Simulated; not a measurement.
# Cd3HgO4: the cost of one run

Method: DFT PBE, scalar-relativistic, plane waves, PAW, unless a step names another level.

2 further runs of the same task are left out: 1 that didn't finish, 1 set aside as unsound or not needed. Runs told in other sessions of the task aren't counted.

## Step 1: The structure to begin with

Symmetry: Pmmm, No. 47, orthorhombic system. Conventional cell: a = 3.407 Å, b = 4.780 Å, c = 6.830 Å, α = 90.00°, β = 90.00°, γ = 90.00°. Cd (site symmetry mm2) has 6 O at 2.39 to 2.43 Å in its first shell of neighbours. Around Cd (site symmetry mmm) lie 6 O at 2.36 to 2.39 Å. Around Hg (site symmetry mmm) lie 6 O at 2.39 to 2.47 Å. O (site symmetry mmm) is surrounded by 2 Hg at 2.39 Å and 4 Cd at 2.43 Å. Around O (site symmetry mm2) lie 4 Cd at 2.36 to 2.39 Å and 2 Hg at 2.47 Å. Around O (site symmetry mmm) lie 6 Cd at 2.39 to 2.40 Å.

Structure file:

```
Cd Hg O
1.0
     3.40745    0.00000    0.00000
     0.00000    4.77987    0.00000
     0.00000    0.00000    6.83038
Cd Hg O
3 1 4
Cartesian
  1.7037 2.3899 1.7263
  0.0000 0.0000 3.4152
  1.7037 2.3899 5.1041
  0.0000 0.0000 0.0000
  0.0000 2.3899 0.0000
  1.7037 0.0000 1.7861
  0.0000 2.3899 3.4152
  1.7037 0.0000 5.0443
```

It is the end of an earlier relaxation with the same method, from a generated guess; it is a trial structure. At a tolerance of 0.05 Å it has space group Pmmm (No. 47); it has 13.91 Å³/atom, an uncorrected energy of -0.78 eV/atom over the elements and, on its mesh, gap none (metal).

## Step 2: Strained cells: the elastic tensor

input.yaml reads:

```yaml
crystal:
  lattice:
    - [3.4073236329, 0.0, 0.0]
    - [0.0, 4.7822482018, 0.0]
    - [0.0, 0.0, 6.8297425252]
  atoms:
    - { symbol: Cd, position: [0.5, 0.5, 0.2526900116] }
    - { symbol: Cd, position: [0.0, 0.0, 0.5] }
    - { symbol: Cd, position: [0.5, 0.5, 0.7473099884] }
    - { symbol: Hg, position: [0.0, 0.0, 0.0] }
    - { symbol: O, position: [0.0, 0.5, 0.0] }
    - { symbol: O, position: [0.5, 0.0, 0.261586364] }
    - { symbol: O, position: [0.0, 0.5, 0.5] }
    - { symbol: O, position: [0.5, 0.0, 0.738413636] }
basis:
  ecutwfc: 420
kpoints:
  mp_grid: { grid: [12, 8, 6] }
hamiltonian:
  xc: pbe
scf:
  occupations: { method: fermi_dirac, width: 0.15 }
output:
  forces: true
  stress: true
  eigenvalues: true
elastic:
  mode: relaxed_ion
  amplitude: 0.005
  stencil: two_point
```

Launch:

```bash
$ dft run input.yaml --threads 4 --pin off --max-ram 8192MiB --backend cpu --events-out ev --progress --plain --runs-dir out
```

Q: Estimate wall time and peak memory on 4 threads of AMD EPYC 9R45 (Zen 5), shared host.

About 4.6 min, with a peak of 1.6 GiB.
